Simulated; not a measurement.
# ThTc2Si2 (ThSi2Tc2-type): an atom of Tc hops into a vacancy, part 2 of 2

Aim: the barrier for Tc8 to jump 2.98 Å into the empty Tc site beside it, in a 1×1×2 supercell of ThTc2Si2 (ThSi2Tc2-type) with one Tc atom removed. Both ends are relaxed, then joined by a climbing-image band.

DFT PBEsol, scalar-relativistic, plane waves, PAW. The steps go on from the part before.

### 4 Relaxing the second end

Tc8 now sits on the site that was empty.

Input file input.yaml:

```yaml
crystal:
  lattice:
    - [-2.1077126099, 2.1077126099, 4.8890607705]
    - [2.1077126099, -2.1077126099, 4.8890607705]
    - [4.2154252198, 4.2154252198, -9.778121541]
  atoms:
    - { symbol: Si, position: [0.6297301379, 0.6297301379, 0.0] }
    - { symbol: Si, position: [0.3702698621, 0.3702698621, 0.0] }
    - { symbol: Tc, position: [0.25, 0.75, 0.25] }
    - { symbol: Tc, position: [0.75, 0.25, 0.25] }
    - { symbol: Th, position: [0.0, 0.0, 0.5] }
    - { symbol: Si, position: [0.6297301379, 0.6297301379, 0.5] }
    - { symbol: Si, position: [0.3702698621, 0.3702698621, 0.5] }
    - { symbol: Tc, position: [-0.25, 1.25, 0.75] }
    - { symbol: Th, position: [0.0, 0.0, 1.0] }
basis:
  ecutwfc: 600
  ecutrho_ratio: 5
kpoints:
  mp_grid: { grid: [4, 4, 4] }
hamiltonian:
  xc: pbesol
scf:
  occupations: { method: gaussian, width: 0.05 }
output:
  forces: true
  stress: true
  eigenvalues: true
relax:
  f_tol: 0.03
  max_steps: 30
```

Launch:

```console
dft run input.yaml --threads 8 --pin off --max-ram 12288MiB --backend cpu --events-out ev --progress --plain --runs-dir out
```

Log:

```text
Warning: output.stress: scf.convergence.dr2_threshold = 1e-7 eV (the SCF's general default) is looser than the 9e-10 eV advised for a printed stress (1e-10 eV for each atom of the cell: 9). What an SCF threshold leaves in a stress goes as its square root, and in the free energy as the threshold itself, and one threshold admits the most on a small cell: of the crystals measured, under no hybrid functional and no lock of the moments, on runs that ended without the residual-converged pass, on stresses that held no estimate of that error, the worst erred by over 100 MPa in a component at 1e-7 eV an atom and by under 5 at 1e-10. Every solve of this run answers to scf.convergence.dr2_threshold, and the tensor of one is reported: a single SCF on the reported geometry and on this run's grids (its basis.xc_grid and basis.ecutrho_ratio typed), with scf.convergence.dr2_threshold at 9e-10 eV or tighter, prints it and tightens no other solve. Else set scf.convergence.dr2_threshold to 9e-10 eV or tighter. The threshold is an SCF's pass mark: one that does not reach it within its budget of iterations ends unconverged, or closes short of it on a stop that the run arms, and scf.convergence.dr2_threshold's page says what that costs each kind of run
Warning: RAYON_NUM_THREADS=8 ignored (pool sized by the plan → 8); use --threads N
[... 8 set-up lines as earlier in the session ...]
Crystal: 9 atoms, lattice volume = 173.755 Å³
Basis set: ecut = 600 eV, 5835 PW (Γ), exchange–correlation on 108×108×216 points (8 copies of the dense FFT grid, shifted against one another)
Bands: 52, of which v1, the nominal top of the filled ones, is band 43 counted from 1 (42 counted from 0)
[... 2 set-up lines as earlier in the session ...]
k-points: 21 of 64 (time reversal used)
[... 13 set-up lines as earlier in the session ...]
SCF iter   1: F=—  HF=-44617.997856 eV  |F-HF|=—  |Δ(HF+E_count)|=         —  Δρ=4.23e-2  dr2=7.35e0  ethr=3.10e-3  ⟨swp⟩=7.8  Hψ=4543  notcnv=0  defer=1
preconditioner: auto → Kerker (q_TF=auto, 2.422 Å⁻¹)  [metal: Δε(μ)=0.017 eV  Ē_g=7.867 eV  σ=0.050 eV  W_gap=0.19  n_scr=32 (ndim 8)  ℏωp=21.3 eV  f_vac=0.000  D(μ)=4.40/eV (n_scr^D=24)]
SCF iter   2: F=—  HF=-44616.814942 eV  |F-HF|=—  |Δ(HF+E_count)|=    1.18e0  Δρ=2.49e-2  dr2=2.50e0  ethr=3.10e-3  ⟨swp⟩=3.9  Hψ=1814  notcnv=0  defer=81
SCF iter   3: F=—  HF=-44616.156238 eV  |F-HF|=—  |Δ(HF+E_count)|=   6.59e-1  Δρ=4.34e-3  dr2=6.33e-2  ethr=2.94e-3  ⟨swp⟩=3.0  Hψ=1629  notcnv=0  defer=81
SCF iter   4: F=—  HF=-44616.142919 eV  |F-HF|=—  |Δ(HF+E_count)|=   1.33e-2  Δρ=1.41e-3  dr2=1.08e-2  ethr=7.44e-5  ⟨swp⟩=2.7  Hψ=1777  notcnv=0  defer=80
SCF iter   5: F=—  HF=-44616.140914 eV  |F-HF|=—  |Δ(HF+E_count)|=   2.00e-3  Δρ=5.31e-4  dr2=1.14e-3  ethr=1.27e-5  ⟨swp⟩=2.1  Hψ=1424  notcnv=0  defer=80
SCF iter   6: F=—  HF=-44616.140803 eV  |F-HF|=—  |Δ(HF+E_count)|=   1.11e-4  Δρ=1.83e-4  dr2=1.03e-4  ethr=1.34e-6  ⟨swp⟩=2.0  Hψ=1446  notcnv=0  defer=80
SCF iter   7: F=-44616.140799 eV  HF=-44616.140804 eV  |F-HF|=4.66e-6  |Δ(HF+E_count)|=   4.26e-7  Δρ=5.41e-5  dr2=9.96e-6  ethr=2.65e-8  ⟨swp⟩=18.4  Hψ=6614  notcnv=0
SCF 1 converged in 7 iterations: F = -44616.140799 eV  dr2 = 9.96e-6
relax step   1: F+E_penalty+E_count = -44616.14079909 eV  Δ(F+E_penalty+E_count) = +0.000e0 eV  max|allowed force component| = 1.602e-1 eV/Å  Δτ_max = 0.0000 Å  (7 SCF iters, dr2 threshold 2.25e-5 eV, accepted)
[... 2 set-up lines as earlier in the session ...]
iter 1 solved again at ethr=1.26e-4 eV; its pass at ethr=3.10e-3 eV (dr2=1.07e-1 eV) is discarded
SCF iter   1: F=—  HF=-44616.167989 eV  |F-HF|=—  |Δ(HF+E_count)|=         —  Δρ=4.03e-3  dr2=1.08e-1  ethr=1.26e-4  ⟨swp⟩=1.8  Hψ=3502  notcnv=0  defer=75
preconditioner: auto → Kerker (q_TF=auto, 2.422 Å⁻¹)  [metal: Δε(μ)=0.045 eV  Ē_g=7.604 eV  σ=0.050 eV  W_gap=0.43  n_scr=32 (ndim 8)  ℏωp=21.3 eV  f_vac=0.000  D(μ)=4.78/eV (n_scr^D=28)]
SCF iter   2: F=—  HF=-44616.159393 eV  |F-HF|=—  |Δ(HF+E_count)|=   8.60e-3  Δρ=1.78e-3  dr2=2.33e-2  ethr=1.26e-4  ⟨swp⟩=1.0  Hψ=1015  notcnv=0  defer=75
preconditioner: auto → Resta (q_TF=auto, 2.422 Å⁻¹)  ε∞=8.8  [insulator: Δε(μ)=0.049 eV  Ē_g=7.604 eV  σ=0.050 eV  W_gap=0.50  n_scr=32 (ndim 8)  ℏωp=21.3 eV  f_vac=0.000  D(μ)=5.09/eV (n_scr^D=28)  ε∞_Penn≈8.8]
SCF iter   3: F=—  HF=-44616.156029 eV  |F-HF|=—  |Δ(HF+E_count)|=   3.36e-3  Δρ=2.84e-4  dr2=2.25e-4  ethr=2.74e-5  ⟨swp⟩=2.2  Hψ=1389  notcnv=0  defer=75
SCF iter   4: F=—  HF=-44616.156031 eV  |F-HF|=—  |Δ(HF+E_count)|=   1.68e-6  Δρ=7.48e-5  dr2=1.65e-5  ethr=2.65e-7  ⟨swp⟩=2.1  Hψ=1539  notcnv=0  defer=75
SCF iter   5: F=—  HF=-44616.156029 eV  |F-HF|=—  |Δ(HF+E_count)|=   1.90e-6  Δρ=3.24e-5  dr2=4.15e-6  ethr=1.94e-8  ⟨swp⟩=2.0  Hψ=1503  notcnv=0  defer=75
SCF iter   6: F=-44616.156029 eV  HF=-44616.156029 eV  |F-HF|=7.68e-8  |Δ(HF+E_count)|=   3.86e-7  Δρ=7.95e-6  dr2=1.79e-7  ethr=1.89e-9  ⟨swp⟩=16.4  Hψ=5482  notcnv=0
SCF 2 converged in 6 iterations: F = -44616.156029 eV  dr2 = 1.79e-7
relax step   2: F+E_penalty+E_count = -44616.15602880 eV  Δ(F+E_penalty+E_count) = -1.523e-2 eV  max|allowed force component| = 9.154e-2 eV/Å  Δτ_max = 0.0507 Å  (6 SCF iters, dr2 threshold 1.60e-6 eV, accepted)
SCF iter   1: F=—  HF=-44616.165691 eV  |F-HF|=—  |Δ(HF+E_count)|=         —  Δρ=2.33e-3  dr2=4.05e-2  ethr=1.67e-4  ⟨swp⟩=4.0  Hψ=2198  notcnv=0  defer=76
preconditioner: auto → Kerker (q_TF=auto, 2.422 Å⁻¹)  [metal: Δε(μ)=0.033 eV  Ē_g=7.599 eV  σ=0.050 eV  W_gap=0.36  n_scr=32 (ndim 8)  ℏωp=21.3 eV  f_vac=0.000  D(μ)=5.36/eV (n_scr^D=32)]
SCF iter   2: F=—  HF=-44616.162614 eV  |F-HF|=—  |Δ(HF+E_count)|=   3.08e-3  Δρ=9.33e-4  dr2=7.99e-3  ethr=4.77e-5  ⟨swp⟩=1.0  Hψ=1260  notcnv=0  defer=76
SCF iter   3: F=—  HF=-44616.161597 eV  |F-HF|=—  |Δ(HF+E_count)|=   1.02e-3  Δρ=2.22e-4  dr2=2.83e-4  ethr=9.41e-6  ⟨swp⟩=2.3  Hψ=1289  notcnv=0  defer=76
SCF iter   4: F=—  HF=-44616.161543 eV  |F-HF|=—  |Δ(HF+E_count)|=   5.46e-5  Δρ=5.93e-5  dr2=1.34e-5  ethr=3.33e-7  ⟨swp⟩=2.0  Hψ=1532  notcnv=0  defer=76
SCF iter   5: F=—  HF=-44616.161574 eV  |F-HF|=—  |Δ(HF+E_count)|=   3.14e-5  Δρ=2.19e-5  dr2=1.60e-6  ethr=1.58e-8  ⟨swp⟩=2.0  Hψ=1330  notcnv=0  defer=76
SCF iter   6: F=—  HF=-44616.161574 eV  |F-HF|=—  |Δ(HF+E_count)|=   2.19e-7  Δρ=6.11e-6  dr2=1.63e-7  ethr=1.89e-9  ⟨swp⟩=2.0  Hψ=1448  notcnv=0  defer=76
SCF iter   7: F=-44616.161574 eV  HF=-44616.161574 eV  |F-HF|=1.21e-8  |Δ(HF+E_count)|=   1.52e-8  Δρ=2.26e-6  dr2=2.14e-8  ethr=1.18e-10  ⟨swp⟩=15.0  Hψ=5268  notcnv=0
SCF 3 converged in 7 iterations: F = -44616.161574 eV  dr2 = 2.14e-8
relax step   3: F+E_penalty+E_count = -44616.16157394 eV  Δ(F+E_penalty+E_count) = -5.545e-3 eV  max|allowed force component| = 1.608e-2 eV/Å  Δτ_max = 0.0142 Å  (7 SCF iters, accepted)
SCF converged after 7 iterations
Free energy (F): -44616.161574 eV
Harris-Foulkes:  -44616.161574 eV  (|F-HF|=1.21e-8)
Internal energy: -44616.154943 eV  (E = F + TS)
E sigma→0 (E₀):  -44616.158258 eV
Entropy (-TS):   -0.006631 eV (-0.737 meV/atom)
Fermi energy:    14.259467 eV
--- Per-component energies (eV) ---
  E_band       = -387.758558
  E_kinetic    = 2493.355118
  E_local      = -6725.250997  (includes V_loc(G=0)·N_el)
  E_nonlocal   = 1286.127777
  E_hartree    = 2229.360321
  E_xc         = -1709.661153
  E_vxc        = -1431.843892  (∫ρ·V_xc dr)
  E_paw        = -35400.912715  (= ΣΔE_a)
  E_vpaw       = -468.866459  (= ΣTr[D̂ρ^β])
  E_aug_tail   = 0.000006  (compensation charges beyond the density's cutoff)
  E_ewald      = -6790.254734
  E_core_change = 1.081433  (= ΣΔE_core)
  E_smearing   = -0.006631  (= −TS)
  E_closure    = 0.000000  (closes the sum)
  Σ components = -44616.161574   (vs F -44616.161574, Δ=0.00e0)
--- Forces (eV/Å), atoms counted from 1 ---
  atom   1  Si    -0.00003334    -0.01273545     0.01608423
  atom   2  Si    -0.01273545    -0.00003334    -0.01608423
  atom   3  Tc     0.00000000     0.00000000     0.00000000
  atom   4  Tc    -0.00000000    -0.00000000     0.00000000
  atom   5  Th     0.01211949     0.01211949     0.00000000
  atom   6  Si     0.00003334     0.01273545     0.01608423
  atom   7  Si     0.01273545     0.00003334    -0.01608423
  atom   8  Tc    -0.00000000    -0.00000000     0.00000000
  atom   9  Th    -0.01211949    -0.01211949     0.00000000
  max |Σ_I F_I| component: 1.87e-16 eV/Å
--- Stress (GPa, compression-positive) ---
       -3.593619      -0.072710       0.000000
       -0.072710      -3.593619      -0.000000
        0.000000      -0.000000      -3.962241
  P = ⅓ Tr σ = -3.7165 GPa (-37.165 kbar)
--- Band table (eV; the first three rows and the last of 21) ---
  k-point 0: bands = ["-52.0094", "-51.7282", "-51.7125", "-25.1625", "-25.1520", "-24.2722", "-24.2717", "-24.0775", "-23.9018", "-23.8825", "-23.8500", "-23.8473", "-23.8408", "-23.8115", "-3.3420", "-3.2978", "-3.0677", "-3.0217", "-3.0192", "-3.0157", "4.2744", "5.4959", "7.4281", "7.8368", "8.8324", "9.5717", "10.2138", "11.0247", "11.2635", "11.6109", "11.8490", "12.0289", "12.3514", "12.7048", "12.8746", "12.9445", "13.0787", "13.2306", "13.3341", "13.3962", "13.4570", "13.7137", "13.8804", "13.9785", "13.9908", "14.7169", "15.3903", "15.3975", "15.7058", "16.2343", "16.3866", "16.4605"]
  k-point 1: bands = ["-52.0091", "-51.7285", "-51.7125", "-25.1607", "-25.1533", "-24.2713", "-24.2373", "-24.0768", "-23.9385", "-23.8822", "-23.8504", "-23.8482", "-23.8416", "-23.8115", "-3.3159", "-3.2584", "-3.0896", "-3.0623", "-3.0558", "-3.0277", "4.6166", "5.5778", "7.4596", "7.8077", "9.0725", "9.6168", "9.9122", "10.5089", "11.3344", "11.5691", "11.7124", "11.8789", "12.0111", "12.3892", "12.4802", "12.7540", "13.1908", "13.3870", "13.5001", "13.5440", "13.8080", "13.8170", "13.8762", "14.0294", "14.1572", "14.5726", "15.0009", "15.6251", "15.6875", "16.2964", "16.5028", "16.5792"]
  k-point 2: bands = ["-52.0088", "-51.7289", "-51.7125", "-25.1569", "-25.1565", "-24.2710", "-24.1902", "-24.0760", "-23.9875", "-23.8818", "-23.8506", "-23.8490", "-23.8424", "-23.8115", "-3.2366", "-3.2123", "-3.1748", "-3.1443", "-3.0437", "-3.0427", "5.2460", "5.3929", "7.4962", "7.7731", "9.1749", "9.3935", "10.3861", "10.5671", "10.6901", "10.9702", "11.5647", "11.6223", "11.8127", "12.3011", "12.4295", "12.7680", "13.1773", "13.4090", "13.4499", "13.4731", "13.8349", "13.8443", "14.2901", "14.3459", "14.3637", "14.4183", "14.8011", "15.5693", "16.0075", "16.1198", "16.5929", "16.7303"]
  k-point 20: bands = ["-52.0088", "-51.7289", "-51.7125", "-25.1712", "-25.1636", "-24.2634", "-24.1946", "-24.0653", "-23.9905", "-23.8812", "-23.8534", "-23.8469", "-23.8354", "-23.8033", "-3.2016", "-3.1981", "-3.1797", "-3.1497", "-3.1083", "-3.0846", "5.7643", "5.8062", "6.7148", "6.8752", "10.0338", "10.6260", "10.6720", "10.9266", "11.1000", "11.1071", "11.1419", "11.1490", "11.3299", "11.7278", "11.8312", "11.9476", "12.5146", "12.6755", "12.8985", "13.5876", "13.6148", "14.5677", "14.7494", "14.9219", "15.1459", "15.3901", "15.7218", "15.8679", "16.2921", "16.3600", "16.4779", "16.4989"]
--- Relaxed structure (3 steps of the walk, 3 accepted, 0 SCFs on fresh bases) ---
  F+E_penalty+E_count = -44616.16157394 eV   max|allowed force component| = 1.608e-2 eV/Å
  atoms:
    - { symbol: Si, position: [0.6249621823436255, 0.6299973798844426, -0.004424970349711741] }
    - { symbol: Si, position: [0.36618787695695093, 0.3611526794161338, -0.004424970349711741] }
    - { symbol: Tc, position: [0.24999999999999997, 0.75, 0.25] }
    - { symbol: Tc, position: [0.75, 0.24999999999999997, 0.25] }
    - { symbol: Th, position: [-0.006131422838388134, -0.006131422838388134, 0.4938685771616118] }
    - { symbol: Si, position: [0.6388473205838662, 0.633812123043049, 0.5044249703497118] }
    - { symbol: Si, position: [0.3700026201155574, 0.37503781765637456, 0.5044249703497118] }
    - { symbol: Tc, position: [-0.24999999999999997, 1.25, 0.75] }
    - { symbol: Th, position: [0.006131422838388079, 0.006131422838388079, 1.006131422838388] }
```

Wall time 11 s (8 threads of Arm Neoverse V2, shared host); peak memory 1.2 GiB.

Step by step:

| step | energy from step 1 (eV/cell) | largest force component (eV/Å) |
| --- | --- | --- |
| 1 | 0.0000 | 0.1602 |
| 2 | -0.0152 | 0.0915 |
| 3 | -0.0208 | 0.0161 |

Step 1 is the start.

The largest move, 0.04 Å, is shared by several atoms, Si7 among them.

### 5 Nudged elastic band

crystal.atoms is the relaxed first end and neb.final_atoms the relaxed second end.

Input file input.yaml:

```yaml
crystal:
  lattice:
    - [-2.1077126099, 2.1077126099, 4.8890607705]
    - [2.1077126099, -2.1077126099, 4.8890607705]
    - [4.2154252198, 4.2154252198, -9.778121541]
  atoms:
    - { symbol: Si, position: [0.629997212, 0.6249622715, -0.0044249515] }
    - { symbol: Si, position: [0.3611528849, 0.3661878254, -0.0044249515] }
    - { symbol: Tc, position: [0.25, 0.75, 0.25] }
    - { symbol: Tc, position: [0.75, 0.25, 0.25] }
    - { symbol: Th, position: [-0.0061313064, -0.0061313064, 0.4938686936] }
    - { symbol: Si, position: [0.6338121746, 0.6388471151, 0.5044249515] }
    - { symbol: Si, position: [0.3750377285, 0.370002788, 0.5044249515] }
    - { symbol: Tc, position: [0.25, 0.75, 0.75] }
    - { symbol: Th, position: [0.0061313064, 0.0061313064, 1.0061313064] }
basis:
  ecutwfc: 600
  ecutrho_ratio: 5
kpoints:
  mp_grid: { grid: [4, 4, 4] }
hamiltonian:
  xc: pbesol
scf:
  occupations: { method: gaussian, width: 0.05 }
output:
  forces: true
  stress: false
  eigenvalues: true
neb:
  images: 3
  climbing: immediate
  f_tol: 0.08
  max_iterations: 30
  order_check: false
  final_atoms:
    - { symbol: Si, position: [0.62496218, 0.62999738, -0.00442497] }
    - { symbol: Si, position: [0.36618788, 0.36115268, -0.00442497] }
    - { symbol: Tc, position: [0.25, 0.75, 0.25] }
    - { symbol: Tc, position: [0.75, 0.25, 0.25] }
    - { symbol: Th, position: [-0.00613142, -0.00613142, 0.49386858] }
    - { symbol: Si, position: [0.63884732, 0.63381212, 0.50442497] }
    - { symbol: Si, position: [0.37000262, 0.37503782, 0.50442497] }
    - { symbol: Tc, position: [-0.25, 1.25, 0.75] }
    - { symbol: Th, position: [0.00613142, 0.00613142, 1.00613142] }
```

Launch:

```console
dft run input.yaml --threads 8 --pin off --max-ram 12288MiB --backend cpu --events-out ev --progress --plain --runs-dir out
```

Log, shortened:

```text
Warning: neb: disabling space-group detection — the band's intermediate images generally break the endpoint symmetry, so no spatial operation reduces the k-mesh or symmetrises the density, except that a semilocal band can use its path's symmetry ahead of convergence; time reversal is [...]
Warning: RAYON_NUM_THREADS=8 ignored (pool sized by the plan → 8); use --threads N
[...]
[... 3 set-up lines as earlier in the session ...]
[...]
NEB image 4
[...]
NEB end point (image 0): max|allowed force component| = 1.598e-2 eV/Å (the criterion of neb.relax_end_points is 1.600e-2)
NEB end point (image 4): max|allowed force component| = 1.598e-2 eV/Å (the criterion of neb.relax_end_points is 1.600e-2)
NEB image 1
[...]
NEB image 2
[...]
NEB image 3
[...]
NEB iter   1: max|band force component| = 8.476e0 eV/Å  barrier→ = 7.1731 eV  barrier← = 7.1731 eV  CI = image 2  Δτ_max = 0.2000 Å  (45 SCF iters)
NEB image 1
[...]
NEB image 2
[...]
SCF iter   8: F=—  HF=-44612.862355 eV  |F-HF|=—  |Δ(HF+E_count)|=   2.91e-7  Δρ=6.66e-6  dr2=1.18e-7  ethr=2.34e-9  ⟨swp⟩=2.0  Hψ=2531  notcnv=0  defer=138
```

### 6 The output, continued: hop of Tc into the vacancy

Output, continued, shortened:

```text
SCF iter   9: F=-44612.862355 eV  HF=-44612.862355 eV  |F-HF|=7.79e-10  |Δ(HF+E_count)|=   1.24e-8  Δρ=1.22e-6  dr2=2.11e-9  ethr=1.18e-10  ⟨swp⟩=17.9  Hψ=9242  notcnv=0
[...]
NEB image 3
[...]
NEB iter   2: max|band force component| = 4.045e0 eV/Å  barrier→ = 3.2992 eV  barrier← = 3.2992 eV  CI = image 2  Δτ_max = 0.1935 Å  (25 SCF iters)
[...]
    - { symbol: Th, position: [0.03479057711817879, 0.034790570047679936, 0.5196696156613066] }
    - { symbol: Si, position: [0.5453029263039559, 0.5453029205291756, 0.45507125993520525] }
    - { symbol: Si, position: [0.3529831075331794, 0.3529831017862053, 0.5083730752116971] }
    - { symbol: Tc, position: [-6.268736085779381e-10, 0.9999999977214823, 0.7499999932043113] }
    - { symbol: Th, position: [-0.03479057446492029, -0.03479057405603414, 0.9803303826744656] }
```

It took 3.6 min on 8 threads of Arm Neoverse V2, shared host; peak memory 2.7 GiB.

### 7 The band, image by image

Images 0 and 4 are the ends. Energies count from image 0; the path length is the program's own measure over all atoms.

| image | path (Å) | energy (eV) | Tc8 x y z (Å) | band force (eV/Å) |
| --- | --- | --- | --- | --- |
| 0 | 0.000 | 0.0000 | 4.22 2.11 -2.44 | - |
| 1 | 0.879 | 0.6639 | 4.65 1.68 -2.44 | 0.033 |
| 2* | 1.759 | 1.7187 | 5.27 1.05 -2.44 | 0.030 |
| 3 | 2.638 | 0.6639 | 5.89 0.43 -2.44 | 0.033 |
| 4 | 3.517 | 0.0000 | 6.32 0.00 -2.44 | - |

The star marks the climbing image.

image, energy (eV) and a bar:
```
        0      0.000 
        1      0.664 ############
        2      1.719 ##############################
        3      0.664 ############
        4      0.000
```

How the highest energy settled:

| iteration | highest image above image 0 (eV) | largest band force (eV/Å) |
| --- | --- | --- |
| 1 | 7.1731 | 8.476 |
| 2 | 3.2992 | 4.045 |
| 3 | 2.0249 | 1.814 |
| 4 | 1.7825 | 0.474 |
| 5 | 1.7370 | 0.184 |
| 6 | 1.7252 | 0.130 |
| 7 | 1.7187 | 0.033 |

Positions of all images (Å):

```xyz
9
Lattice="-2.108 2.108 4.889 2.108 -2.108 4.889 4.215 4.215 -9.778" Properties=species:S:1:pos:R:3 pbc="T T T" image=0 dE=0.0000
Si   -0.029   -0.008    6.179
Si   -0.008   -0.029    3.599
Tc    2.108    0.000    2.445
Tc    0.000    2.108    2.445
Th    2.082    2.082   -4.889
Si    2.137    2.116    1.290
Si    2.116    2.137   -1.290
Tc    4.215    2.108   -2.445
Th    4.241    4.241   -9.778
9
Lattice="-2.108 2.108 4.889 2.108 -2.108 4.889 4.215 4.215 -9.778" Properties=species:S:1:pos:R:3 pbc="T T T" image=1 dE=0.6639
Si   -0.003   -0.108    6.384
Si    0.124    0.130    3.920
Tc    2.068    0.040    2.445
Tc    0.080    2.028    2.445
Th    2.127    2.170   -4.764
Si    1.978    1.984    0.969
Si    2.215    2.111   -1.495
Tc    4.646    1.677   -2.445
Th    4.153    4.196   -9.903
9
Lattice="-2.108 2.108 4.889 2.108 -2.108 4.889 4.215 4.215 -9.778" Properties=species:S:1:pos:R:3 pbc="T T T" image=2 dE=1.7187
Si   -0.035   -0.035    6.408
Si    0.189    0.189    4.007
Tc    2.022    0.086    2.445
Tc    0.086    2.022    2.445
Th    2.191    2.191   -4.741
Si    1.918    1.918    0.882
Si    2.143    2.143   -1.519
Tc    5.269    1.054   -2.445
Th    4.133    4.133   -9.926
9
Lattice="-2.108 2.108 4.889 2.108 -2.108 4.889 4.215 4.215 -9.778" Properties=species:S:1:pos:R:3 pbc="T T T" image=3 dE=0.6639
Si   -0.108   -0.003    6.384
Si    0.130    0.124    3.920
Tc    2.028    0.080    2.445
Tc    0.040    2.068    2.445
Th    2.170    2.127   -4.764
Si    1.984    1.978    0.969
Si    2.111    2.215   -1.495
Tc    5.892    0.431   -2.445
Th    4.196    4.153   -9.903
9
Lattice="-2.108 2.108 4.889 2.108 -2.108 4.889 4.215 4.215 -9.778" Properties=species:S:1:pos:R:3 pbc="T T T" image=4 dE=0.0000
Si   -0.008   -0.029    6.179
Si   -0.029   -0.008    3.599
Tc    2.108    0.000    2.445
Tc    0.000    2.108    2.445
Th    2.082    2.082   -4.889
Si    2.116    2.137    1.290
Si    2.137    2.116   -1.290
Tc    6.323    0.000   -2.445
Th    4.241    4.241   -9.778
```

### 8 What came out

This closing draws on all 2 parts.

| quantity | value |
| --- | --- |
| relaxation of the first end | 0.02 eV gained, farthest move 0.04 Å (Si2) |
| relaxation of the second end | 0.02 eV gained, farthest move 0.04 Å (Si7) |
| barrier forwards | 1.72 eV |
| barrier backwards | 1.72 eV |
| second end relative to first | 0.000 eV |
| highest image | 2 of 0 to 4, climbing |
| band iterations | 7 |

What this shows: The barrier from the first end is 1.72 eV, 66 times kT at 300 K, which at an assumed attempt frequency of 10^13 s⁻¹ means a rate near 10^-16 s⁻¹. The ends differ by 1 meV at most. The input switches the test of curvatures off, so the top was not shown to be a first-order saddle. The top still moved by 7 meV in the last iteration, which bounds the digits to trust. The cell of 9 atoms is small, so the barrier is not converged with size. The volume was held, and the relaxed vacancy cell stands at -3.7 GPa. Spin–orbit coupling is left out, though the cell holds Th; in elements this heavy it can shift levels and gaps by tenths of an eV. The k-mesh is coarse, so small energy differences aren't converged.
